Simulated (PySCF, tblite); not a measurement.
# C8H4O3: changes of charge, part 2 of 3

tblite 0.8.0 and PySCF 2.14.0. Atoms count from 0. The steps go on from the part before.

### Step 13. Single point (C8H4O3+ (doublet), O=C1OC(=O)C2=CC=C[CH+][C]12): wB97X-D3(BJ)/ma-def2-SVP in N,N-dimethylformamide

Geometry: PBE0-D3(BJ)/def2-SVP.

Job settings and geometry (Å):

```
{"job": {"kind": "sp", "xc": "wB97X", "basis": "ma-def2-SVP", "d3": "d3bj", "grid": 2, "solvent": "N,N-dimethylformamide"}, "charge": 1, "multiplicity": 2}
O     -2.121376     2.423152     0.516163
C     -1.816411     1.302136     0.299273
O     -2.695515     0.257843     0.151199
C     -2.049971    -0.933078    -0.075665
O     -2.583862    -1.975857    -0.229176
C     -0.585311    -0.618699    -0.078804
C      0.548677    -1.452333    -0.275284
C      1.847065    -0.851613    -0.228756
C      1.987593     0.502017    -0.007054
C      0.838405     1.329129     0.187985
C     -0.446136     0.718971     0.140083
H      0.426326    -2.524940    -0.462203
H      2.728154    -1.482100    -0.372664
H      2.981079     0.956123     0.027324
H      0.936640     2.404975     0.370522
```

Output:

```text
final grid: 144776 points
cycle   1  E = -532.4794340812  dE = -4.089e-03  |g| = 4.932e-02  |ddm| = 3.771e+00
cycle   2  E = -532.4794219219  dE =  1.216e-05  |g| = 5.654e-02  |ddm| = 3.357e-01
cycle   3  E = -532.4806035245  dE = -1.182e-03  |g| = 7.353e-03  |ddm| = 3.270e-01
cycle   4  E = -532.4806444467  dE = -4.092e-05  |g| = 4.123e-03  |ddm| = 6.477e-02
cycle   5  E = -532.4806569068  dE = -1.246e-05  |g| = 1.039e-03  |ddm| = 3.045e-02
cycle   6  E = -532.4806580125  dE = -1.106e-06  |g| = 3.117e-04  |ddm| = 5.410e-03
cycle   7  E = -532.4806582533  dE = -2.409e-07  |g| = 1.424e-04  |ddm| = 4.452e-03
cycle   8  E = -532.4806583061  dE = -5.282e-08  |g| = 6.239e-05  |ddm| = 8.521e-04
cycle   9  E = -532.4806583253  dE = -1.913e-08  |g| = 3.991e-05  |ddm| = 4.947e-04
cycle  10  E = -532.4806583360  dE = -1.072e-08  |g| = 3.065e-05  |ddm| = 3.165e-04
cycle  11  E = -532.4806583422  dE = -6.191e-09  |g| = 2.557e-05  |ddm| = 2.018e-04
converged SCF energy = -532.4806583422
```

Wall time 36 s (1 thread of Arm Neoverse V1, shared host); peak memory 0.96 GiB.

### Step 14. Single point (C8H4O3− (doublet)): wB97X-D3(BJ)/ma-def2-SVP

Geometry: PBE0-D3(BJ)/def2-SVP, that of another charge or spin state.

Job settings and geometry (Å):

```
{"job": {"kind": "sp", "xc": "wB97X", "basis": "ma-def2-SVP", "d3": "d3bj", "grid": 2}, "charge": -1, "multiplicity": 2}
O     -2.114963     2.400686     0.595148
C     -1.770645     1.291749     0.339840
O     -2.667630     0.257289     0.152572
C     -2.011594    -0.927061    -0.123168
O     -2.588848    -1.948555    -0.314507
C     -0.558520    -0.628877    -0.117415
C      0.537582    -1.452898    -0.332542
C      1.800260    -0.860958    -0.254513
C      1.947677     0.504161     0.027156
C      0.837269     1.323534     0.241763
C     -0.412057     0.724064     0.162770
H      0.410023    -2.515070    -0.550943
H      2.692432    -1.470891    -0.414443
H      2.951608     0.931739     0.080608
H      0.938170     2.388073     0.462618
```

Output:

```text
final grid: 144776 points
cycle   1  E = -532.7830466935  dE = -1.603e-02  |g| = 1.402e-01  |ddm| = 2.180e+00
cycle   2  E = -532.7859790474  dE = -2.932e-03  |g| = 1.236e-01  |ddm| = 1.457e+00
cycle   3  E = -532.7932307277  dE = -7.252e-03  |g| = 2.282e-02  |ddm| = 5.134e-01
cycle   4  E = -532.7934982970  dE = -2.676e-04  |g| = 6.486e-03  |ddm| = 1.597e-01
cycle   5  E = -532.7935806552  dE = -8.236e-05  |g| = 4.411e-03  |ddm| = 4.442e-02
cycle   6  E = -532.7936097085  dE = -2.905e-05  |g| = 1.746e-03  |ddm| = 6.290e-02
cycle   7  E = -532.7936146139  dE = -4.905e-06  |g| = 9.041e-04  |ddm| = 9.491e-03
cycle   8  E = -532.7936160625  dE = -1.449e-06  |g| = 2.673e-04  |ddm| = 1.408e-02
cycle   9  E = -532.7936162757  dE = -2.132e-07  |g| = 1.350e-04  |ddm| = 4.736e-03
cycle  10  E = -532.7936163191  dE = -4.344e-08  |g| = 9.021e-05  |ddm| = 7.249e-04
cycle  11  E = -532.7936163421  dE = -2.303e-08  |g| = 3.685e-05  |ddm| = 1.028e-03
cycle  12  E = -532.7936163479  dE = -5.746e-09  |g| = 1.768e-05  |ddm| = 4.041e-04
converged SCF energy = -532.7936163479
```

Wall time 38 s (1 thread of Arm Neoverse V1, shared host); peak memory 0.87 GiB.

### Step 15. Geometry optimisation with GFN2-xTB

This step treats C₈H₄O₃− (doublet), labelled `O=C1O[C]([O-])c2ccccc21` (the label fixes atoms and charge, not where charge and spin sit).

Job settings and geometry (Å):

```
{"job": {"kind": "relax", "xc": "GFN2-xTB", "basis": "xTB"}, "charge": -1, "multiplicity": 2}
O     -2.098700     2.394600     0.589900
C     -1.781400     1.300400     0.316800
O     -2.650200     0.249700     0.155800
C     -2.014100    -0.912400    -0.143800
O     -2.592100    -1.952400    -0.303200
C     -0.569500    -0.630600    -0.126200
C      0.538000    -1.447100    -0.343500
C      1.811700    -0.851900    -0.249500
C      1.956700     0.497300     0.025900
C      0.827900     1.320900     0.247100
C     -0.419000     0.720100     0.155900
H      0.401600    -2.521800    -0.551100
H      2.681300    -1.468500    -0.397800
H      2.959000     0.929800     0.071700
H      0.930700     2.405000     0.463100
```

Output:

```text
step      E/eV     max force
  0    -859.72468    5.538
  1    -859.78615    5.560
  2    -860.08618    1.307
  3    -860.10282    0.688
  4    -860.11097    0.279
  5    -860.11595    0.136
  6    -860.11703    0.076
  7    -860.11737    0.054
  8    -860.11782    0.055
  9    -860.11812    0.048
 10    -860.11826    0.026
 11    -860.11833    0.023
 12    -860.11838    0.023
 13    -860.11843    0.017
 14    -860.11847    0.016
 15    -860.11850    0.013
 16    -860.11853    0.017
 17    -860.11855    0.013
 18    -860.11856    0.009
```

Step by step:

```tsv
step	energy from step 0 (eV)	largest force (eV/Å)
0	0.0000	5.5377
1	-0.0615	5.5599
2	-0.3615	1.3073
3	-0.3781	0.6884
4	-0.3863	0.2795
5	-0.3913	0.1357
6	-0.3923	0.0764
7	-0.3927	0.0538
8	-0.3931	0.0546
9	-0.3934	0.0483
10	-0.3936	0.0263
11	-0.3936	0.0235
12	-0.3937	0.0229
13	-0.3937	0.0173
14	-0.3938	0.0159
15	-0.3938	0.0132
16	-0.3938	0.0172
17	-0.3939	0.0126
18	-0.3939	0.0091
```

Distances of close pairs at the start and the end, largest changes first:

```tsv
bond	before (Å)	after (Å)	change (Å)
C1–C10	1.490	1.430	-0.060
O0–C1	1.172	1.229	+0.057
C5–C10	1.388	1.431	+0.043
C3–C5	1.472	1.429	-0.042
C8–C9	1.415	1.373	-0.042
C6–C7	1.409	1.373	-0.036
O2–C3	1.358	1.390	+0.031
C7–C8	1.385	1.413	+0.029
```

The end geometry stands in the next job.

### Step 16. Infrared spectrum with GFN2-xTB

Job settings and geometry (Å):

```
{"job": {"kind": "ir", "xc": "GFN2-xTB", "basis": "xTB"}, "charge": -1, "multiplicity": 2}
O     -2.122999     2.433144     0.588375
C     -1.741362     1.293928     0.331073
O     -2.648274     0.257068     0.148295
C     -1.982602    -0.930951    -0.128710
O     -2.601594    -1.974407    -0.323149
C     -0.581939    -0.645477    -0.123935
C      0.543280    -1.443319    -0.331936
C      1.786662    -0.865756    -0.253999
C      1.935742     0.510986     0.028864
C      0.841766     1.314740     0.235734
C     -0.430892     0.747935     0.163463
H      0.424184    -2.496428    -0.548029
H      2.675245    -1.465338    -0.408555
H      2.934143     0.927732     0.081304
H      0.950578     2.369106     0.452326
```

Output:

```text
mode    cm-1     km/mol
  1     131.8      0.00
  2     165.3     10.99
  3     201.5      4.30
  4     241.9      0.07
  5     339.9     11.54
  6     375.6      1.33
  7     393.5      0.00
  8     521.8      0.23
  9     526.6      2.67
 10     584.5      0.00
 11     617.1      7.07
 12     638.3      4.00
 13     650.6     76.22
 14     686.2      0.00
 15     749.6      2.50
 16     757.8      1.93
 17     809.4      1.14
 18     844.6      0.00
 19     849.9      8.96
 20     889.5      0.01
 21     902.0      0.01
 22    1040.4      4.76
 23    1085.2    173.95
 24    1086.0      2.39
 25    1168.5      1.30
 26    1186.1     17.10
 27    1261.3      2.03
 28    1262.7      0.01
 29    1369.9      4.24
 30    1435.6      3.77
 31    1450.2     23.29
 32    1526.0    131.53
 33    1541.1     90.68
 34    1663.0   1105.22
 35    1720.6    608.00
 36    3026.2     27.51
 37    3038.6    124.66
 38    3056.8    155.12
 39    3061.9     61.78
ZPE 256.345  H(298)-E 279.863  G(298)-E 169.984 kJ/mol  S 368.54 J/(mol K)
```

Which atoms move in the most intense modes:

```tsv
cm⁻¹	km/mol	atoms
651	76.2	C3 34 %, C1 34 %, O2 13 %
1085	173.9	O2 30 %, C1 23 %, C3 22 %
1526	131.5	C9 22 %, C6 22 %, C7 19 %, C8 19 %
1541	90.7	C5 23 %, C10 23 %, C8 17 %, C7 17 %
1663	1105.2	C3 33 %, C1 32 %, O4 15 %, O0 15 %
1721	608.0	C1 34 %, C3 33 %, O0 14 %, O4 14 %
3039	124.7	H12 41 %, H13 33 %
3057	155.1	H14 60 %, H11 27 %
```

### Step 17. Relaxing the molecule at PBE0-D3(BJ)/def2-SVP

This step treats C₈H₄O₃− (doublet), labelled `O=C1O[C]([O-])c2ccccc21` (the label fixes atoms and charge, not where charge and spin sit).

Settings changed since step 16:

```diff
@@ -1,2 +1,2 @@
-{"job": {"kind": "ir", "xc": "GFN2-xTB", "basis": "xTB"}, "charge": -1, "multiplicity": 2}
+{"job": {"xc": "PBE0", "basis": "def2-SVP", "d3": "d3bj", "grid": 1, "kind": "geom"}, "charge": -1, "multiplicity": 2}
 O     -2.122999     2.433144     0.588375
```

Output:

```text
step   0  E = -532.03182237  max force = 0.021015
step   1  E = -532.03334606  max force = 0.005169
step   2  E = -532.03339062  max force = 0.001393
step   3  E = -532.03339111  max force = 0.002320
step   4  E = -532.03340666  max force = 0.000351
step   5  E = -532.03340845  max force = 0.000421
optimisation converged
```

Wall time 2.5 min (1 thread of Arm Neoverse V1, shared host); peak memory 0.81 GiB.

Step by step:

```tsv
step	energy from step 0 (eV)	largest force component (eV/Å)
0	0.0000	1.0806
1	-0.0415	0.2658
2	-0.0427	0.0716
3	-0.0427	0.1193
4	-0.0431	0.0180
5	-0.0432	0.0216
```

Distances of close pairs at the start and the end, largest changes first:

```tsv
bond	before (Å)	after (Å)	change (Å)
C7–C8	1.413	1.432	+0.018
C6–H11	1.082	1.094	+0.013
C9–H14	1.082	1.094	+0.012
C7–H12	1.083	1.094	+0.011
C8–H13	1.083	1.094	+0.011
C5–C6	1.395	1.405	+0.010
C6–C7	1.373	1.383	+0.010
C9–C10	1.395	1.405	+0.010
```

The end geometry stands in the next job.

```tsv
at the end point	value
point group (found at 0.08 Å tolerance)	C2v
rotational constants (GHz, main isotopes)	1.775, 1.189, 0.712
⟨S²⟩	0.761
```

### Step 18. Single point (C8H4O3): wB97X-D3(BJ)/ma-def2-SVP

Geometry: PBE0-D3(BJ)/def2-SVP, that of another charge or spin state.

Job settings and geometry (Å):

```
{"job": {"kind": "sp", "xc": "wB97X", "basis": "ma-def2-SVP", "d3": "d3bj", "grid": 2}, "charge": 0, "multiplicity": 1}
O     -2.113768     2.422045     0.725527
C     -1.732123     1.304365     0.422866
O     -2.640716     0.263227     0.229340
C     -1.999818    -0.931307    -0.101796
O     -2.639216    -1.949395    -0.304076
C     -0.592851    -0.638628    -0.125230
C      0.528741    -1.442736    -0.389133
C      1.788239    -0.874093    -0.332860
C      1.953201     0.511458    -0.012531
C      0.856681     1.312235     0.250166
C     -0.427539     0.745086     0.197609
H      0.393493    -2.500850    -0.632845
H      2.673308    -1.485228    -0.533935
H      2.961171     0.935566     0.024355
H      0.972339     2.372004     0.496728
```

Output:

```text
coarse grid: 14432 points
cycle   1  E = -532.3150832038  dE =  2.909e+00  |g| = 1.239e+00  |ddm| = 1.430e+01
cycle   2  E = -531.9925211723  dE =  3.226e-01  |g| = 1.901e+00  |ddm| = 2.624e+01
cycle   3  E = -532.6457028299  dE = -6.532e-01  |g| = 1.732e-01  |ddm| = 1.953e+01
cycle   4  E = -532.6502479536  dE = -4.545e-03  |g| = 9.861e-02  |ddm| = 9.214e-01
cycle   5  E = -532.6521528095  dE = -1.905e-03  |g| = 1.515e-02  |ddm| = 5.228e-01
cycle   6  E = -532.6522273873  dE = -7.458e-05  |g| = 7.250e-03  |ddm| = 1.587e-01
cycle   7  E = -532.6522445208  dE = -1.713e-05  |g| = 2.033e-03  |ddm| = 1.075e-01
cycle   8  E = -532.6522470275  dE = -2.507e-06  |g| = 8.993e-04  |ddm| = 4.836e-02
final grid: 144776 points
cycle   9  E = -532.7455503241  dE = -2.757e-05  |g| = 8.948e-03  |ddm| = 2.728e-01
cycle  10  E = -532.7455443405  dE =  5.984e-06  |g| = 1.096e-02  |ddm| = 8.165e-02
cycle  11  E = -532.7455652920  dE = -2.095e-05  |g| = 9.905e-04  |ddm| = 7.455e-02
cycle  12  E = -532.7455654832  dE = -1.912e-07  |g| = 3.142e-04  |ddm| = 3.350e-03
cycle  13  E = -532.7455655075  dE = -2.432e-08  |g| = 1.083e-04  |ddm| = 3.398e-03
cycle  14  E = -532.7455655107  dE = -3.221e-09  |g| = 3.160e-05  |ddm| = 5.688e-04
converged SCF energy = -532.7455655107
```

Wall time 20 s (1 thread of Arm Neoverse V1, shared host); peak memory 0.87 GiB.

### Step 19. Single point (C8H4O3− (doublet), O=C1O[C]([O-])c2ccccc21): wB97X-D3(BJ)/ma-def2-SVP

Geometry: PBE0-D3(BJ)/def2-SVP.

Settings changed since step 18:

```diff
@@ -1,2 +1,2 @@
-{"job": {"kind": "sp", "xc": "wB97X", "basis": "ma-def2-SVP", "d3": "d3bj", "grid": 2}, "charge": 0, "multiplicity": 1}
+{"job": {"kind": "sp", "xc": "wB97X", "basis": "ma-def2-SVP", "d3": "d3bj", "grid": 2}, "charge": -1, "multiplicity": 2}
 O     -2.113768     2.422045     0.725527
```

Output:

```text
final grid: 144776 points
cycle   1  E = -532.7935322416  dE = -1.658e-02  |g| = 1.415e-01  |ddm| = 1.888e+00
cycle   2  E = -532.7965848154  dE = -3.053e-03  |g| = 1.243e-01  |ddm| = 1.350e+00
cycle   3  E = -532.8039770532  dE = -7.392e-03  |g| = 2.388e-02  |ddm| = 4.956e-01
cycle   4  E = -532.8042706660  dE = -2.936e-04  |g| = 7.036e-03  |ddm| = 1.782e-01
cycle   5  E = -532.8043645677  dE = -9.390e-05  |g| = 4.792e-03  |ddm| = 4.193e-02
cycle   6  E = -532.8044011914  dE = -3.662e-05  |g| = 1.959e-03  |ddm| = 6.874e-02
cycle   7  E = -532.8044074053  dE = -6.214e-06  |g| = 9.985e-04  |ddm| = 1.004e-02
cycle   8  E = -532.8044092658  dE = -1.861e-06  |g| = 3.140e-04  |ddm| = 1.710e-02
cycle   9  E = -532.8044095127  dE = -2.469e-07  |g| = 1.690e-04  |ddm| = 6.159e-03
cycle  10  E = -532.8044095629  dE = -5.015e-08  |g| = 9.419e-05  |ddm| = 1.194e-03
cycle  11  E = -532.8044095880  dE = -2.511e-08  |g| = 3.474e-05  |ddm| = 8.351e-04
cycle  12  E = -532.8044095924  dE = -4.417e-09  |g| = 1.585e-05  |ddm| = 3.123e-04
converged SCF energy = -532.8044095924
```

It took 40 s on 1 thread of Arm Neoverse V1, shared host; peak memory 0.86 GiB.

### Step 20. Single point (C8H4O3− (doublet), O=C1O[C]([O-])c2ccccc21): wB97X-D3(BJ)/ma-def2-SVP in N,N-dimethylformamide

Geometry: PBE0-D3(BJ)/def2-SVP.

Settings changed since step 19:

```diff
@@ -1,2 +1,2 @@
-{"job": {"kind": "sp", "xc": "wB97X", "basis": "ma-def2-SVP", "d3": "d3bj", "grid": 2}, "charge": -1, "multiplicity": 2}
+{"job": {"kind": "sp", "xc": "wB97X", "basis": "ma-def2-SVP", "d3": "d3bj", "grid": 2, "solvent": "N,N-dimethylformamide"}, "charge": -1, "multiplicity": 2}
 O     -2.113768     2.422045     0.725527
```

Output:

```text
final grid: 144776 points
cycle   1  E = -532.8881534889  dE = -3.252e-03  |g| = 2.521e-02  |ddm| = 2.638e+00
cycle   2  E = -532.8886917715  dE = -5.383e-04  |g| = 1.925e-02  |ddm| = 3.869e-01
cycle   3  E = -532.8889140557  dE = -2.223e-04  |g| = 8.019e-03  |ddm| = 1.683e-01
cycle   4  E = -532.8890325542  dE = -1.185e-04  |g| = 4.171e-03  |ddm| = 9.600e-02
cycle   5  E = -532.8890667675  dE = -3.421e-05  |g| = 1.934e-03  |ddm| = 3.772e-02
cycle   6  E = -532.8890789957  dE = -1.223e-05  |g| = 9.751e-04  |ddm| = 1.936e-02
cycle   7  E = -532.8890822091  dE = -3.213e-06  |g| = 4.340e-04  |ddm| = 1.526e-02
cycle   8  E = -532.8890826239  dE = -4.148e-07  |g| = 2.170e-04  |ddm| = 2.763e-03
cycle   9  E = -532.8890827359  dE = -1.120e-07  |g| = 8.265e-05  |ddm| = 2.460e-03
cycle  10  E = -532.8890827584  dE = -2.255e-08  |g| = 3.835e-05  |ddm| = 6.327e-04
cycle  11  E = -532.8890827614  dE = -2.972e-09  |g| = 2.247e-05  |ddm| = 2.153e-04
converged SCF energy = -532.8890827614
```

Run time: 38 s. Hardware: 1 thread of Arm Neoverse V1, shared host; peak memory 0.89 GiB.

### Step 21. Changes of charge: wB97X-D3(BJ)/ma-def2-SVP

This step combines the energies above: geometries from PBE0-D3(BJ)/def2-SVP, zero-point and thermal terms from GFN2-xTB.

Job settings and geometry (Å):

```
{"job": {"kind": "rx", "dirs": [1, -1], "geom": {"xc": "PBE0", "basis": "def2-SVP", "d3": "d3bj", "grid": 1}, "level": {"xc": "wB97X", "basis": "ma-def2-SVP", "d3": "d3bj", "solvents": ["N,N-dimethylformamide"]}}, "charge": 0, "multiplicity": 1}
O     -2.114963     2.400686     0.595148
C     -1.770645     1.291749     0.339840
O     -2.667630     0.257289     0.152572
C     -2.011594    -0.927061    -0.123168
O     -2.588848    -1.948555    -0.314507
C     -0.558520    -0.628877    -0.117415
C      0.537582    -1.452898    -0.332542
C      1.800260    -0.860958    -0.254513
C      1.947677     0.504161     0.027156
C      0.837269     1.323534     0.241763
C     -0.412057     0.724064     0.162770
H      0.410023    -2.515070    -0.550943
H      2.692432    -1.470891    -0.414443
H      2.951608     0.931739     0.080608
H      0.938170     2.388073     0.462618
```

Output (the driver's rows laid out field by field):

```text
ionisation and electron attachment, wB97X-D3(BJ)/ma-def2-SVP // PBE0-D3(BJ)/def2-SVP

row 1
  change                  oxidation
  charge                  1
  multiplicity            2
  vertical_ev             10.5857
  vertical_s2             0.771
  formula                 C8H4O3
  smiles                  O=C1OC(=O)C2=CC=C[CH+][C]12
  kept                    yes
  pieces                  1
  point_group             C2v
  adiabatic_electronic_ev 10.3739
  adiabatic_ev            10.237
  free_energy_ev          10.2086
  s2                      0.773
  bonds_moved             9 10 1.388 1.423; 6 7 1.397 1.431; 5 6 1.388 1.421; 8 9 1.397 1.429
  spin_on                 6 C 0.455; 9 C 0.453
  charge_moved            6 C 0.187; 9 C 0.186
  vertical_back_ev        10.2042
  relaxation_parent_ev    0.1697
  relaxation_ion_ev       0.2118
  reorganisation_ev       0.3815
  solution                solvent N,N-dimethylformamide, absolute_potential_v 7.6956, solvation_parent_kj -38.92, solvation_ion_kj -281.38

row 2
  change                  reduction
  charge                  -1
  multiplicity            2
  vertical_ev             1.0585
  vertical_s2             0.768
  formula                 C8H4O3
  smiles                  O=C1O[C]([O-])c2ccccc21
  kept                    yes
  pieces                  1
  point_group             C2v
  adiabatic_electronic_ev 1.3522
  adiabatic_ev            1.4046
  free_energy_ev          1.4194
  s2                      0.77
  bonds_moved             3 5 1.483 1.437; 1 10 1.483 1.437; 5 10 1.389 1.43; 0 1 1.189 1.219
  spin_on                 10 C 0.185; 5 C 0.185; 4 O 0.173; 0 O 0.172
  charge_moved            0 O -0.161; 4 O -0.161; 8 C -0.08
  vertical_back_ev        1.6012
  relaxation_parent_ev    0.2491
  relaxation_ion_ev       0.2937
  reorganisation_ev       0.5428
  solution                solvent N,N-dimethylformamide, absolute_potential_v 3.3201, solvation_parent_kj -38.92, solvation_ion_kj -222.31
```

Run time: 18 min. Hardware: 1 thread of Arm Neoverse V1, shared host; peak memory 0.89 GiB.

Energy taken up on oxidation, or given off on reduction (eV; adiabatic with zero-point energy):

```tsv
change	product	vertical	adiabatic	free energy	reorganisation	⟨S²⟩
oxidation (multiplicity 2)	O=C1OC(=O)C2=CC=C[CH+][C]12	10.59	10.24	10.21	0.38	0.77
reduction (multiplicity 2)	O=C1O[C]([O-])c2ccccc21	1.06	1.40	1.42	0.54	0.77
```

On oxidation to multiplicity 2 charge changes most on C6 (+0.19 e), C9 (+0.19 e); the spin sits on C6 (0.46), C9 (0.45); the bond C9–C10 goes from 1.388 to 1.423 Å; the absolute potential is 7.70 V in N,N-dimethylformamide.

On reduction to multiplicity 2 charge changes most on O0 (-0.16 e), O4 (-0.16 e), C8 (-0.08 e); the spin sits on C10 (0.18), C5 (0.18), O4 (0.17); the bond C3–C5 goes from 1.483 to 1.437 Å; the absolute potential is 3.32 V in N,N-dimethylformamide.

### Step 22. Single point (C8H4O3): wB97X-D3(BJ)/STO-3G

Geometry: PBE0-D3(BJ)/def2-SVP.

Settings changed since step 21:

```diff
@@ -1,2 +1,2 @@
-{"job": {"kind": "rx", "dirs": [1, -1], "geom": {"xc": "PBE0", "basis": "def2-SVP", "d3": "d3bj", "grid": 1}, "level": {"xc": "wB97X", "basis": "ma-def2-SVP", "d3": "d3bj", "solvents": ["N,N-dimethylformamide"]}}, "charge": 0, "multiplicity": 1}
+{"job": {"kind": "sp", "xc": "wB97X", "basis": "STO-3G", "d3": "d3bj", "grid": 2}, "charge": 0, "multiplicity": 1}
 O     -2.114963     2.400686     0.595148
```

Output:

```text
coarse grid: 14432 points
cycle   1  E = -525.9162716865  dE =  3.616e+00  |g| = 1.085e+00  |ddm| = 5.997e+00
cycle   2  E = -525.7449669771  dE =  1.713e-01  |g| = 1.554e+00  |ddm| = 2.813e+00
cycle   3  E = -526.3041899887  dE = -5.592e-01  |g| = 1.777e-01  |ddm| = 1.613e+00
cycle   4  E = -526.3125611524  dE = -8.371e-03  |g| = 5.992e-02  |ddm| = 2.619e-01
cycle   5  E = -526.3136835415  dE = -1.122e-03  |g| = 1.031e-02  |ddm| = 9.543e-02
cycle   6  E = -526.3137298566  dE = -4.632e-05  |g| = 4.047e-03  |ddm| = 2.157e-02
cycle   7  E = -526.3137376720  dE = -7.815e-06  |g| = 8.888e-04  |ddm| = 8.538e-03
final grid: 144776 points
cycle   8  E = -526.2782095212  dE = -6.218e-06  |g| = 4.055e-03  |ddm| = 1.081e-02
cycle   9  E = -526.2782087354  dE =  7.858e-07  |g| = 4.557e-03  |ddm| = 8.847e-03
cycle  10  E = -526.2782139395  dE = -5.204e-06  |g| = 4.681e-04  |ddm| = 4.890e-03
cycle  11  E = -526.2782140027  dE = -6.324e-08  |g| = 8.691e-05  |ddm| = 6.439e-04
cycle  12  E = -526.2782140059  dE = -3.126e-09  |g| = 3.061e-05  |ddm| = 1.921e-04
converged SCF energy = -526.2782140059
```

Wall time 3.2 s (1 thread of Arm Neoverse V1, shared host).

The run ended normally, but its values are not to be used for the molecule: the basis STO-3G is minimal.

(Continued in part 3 of 3.)
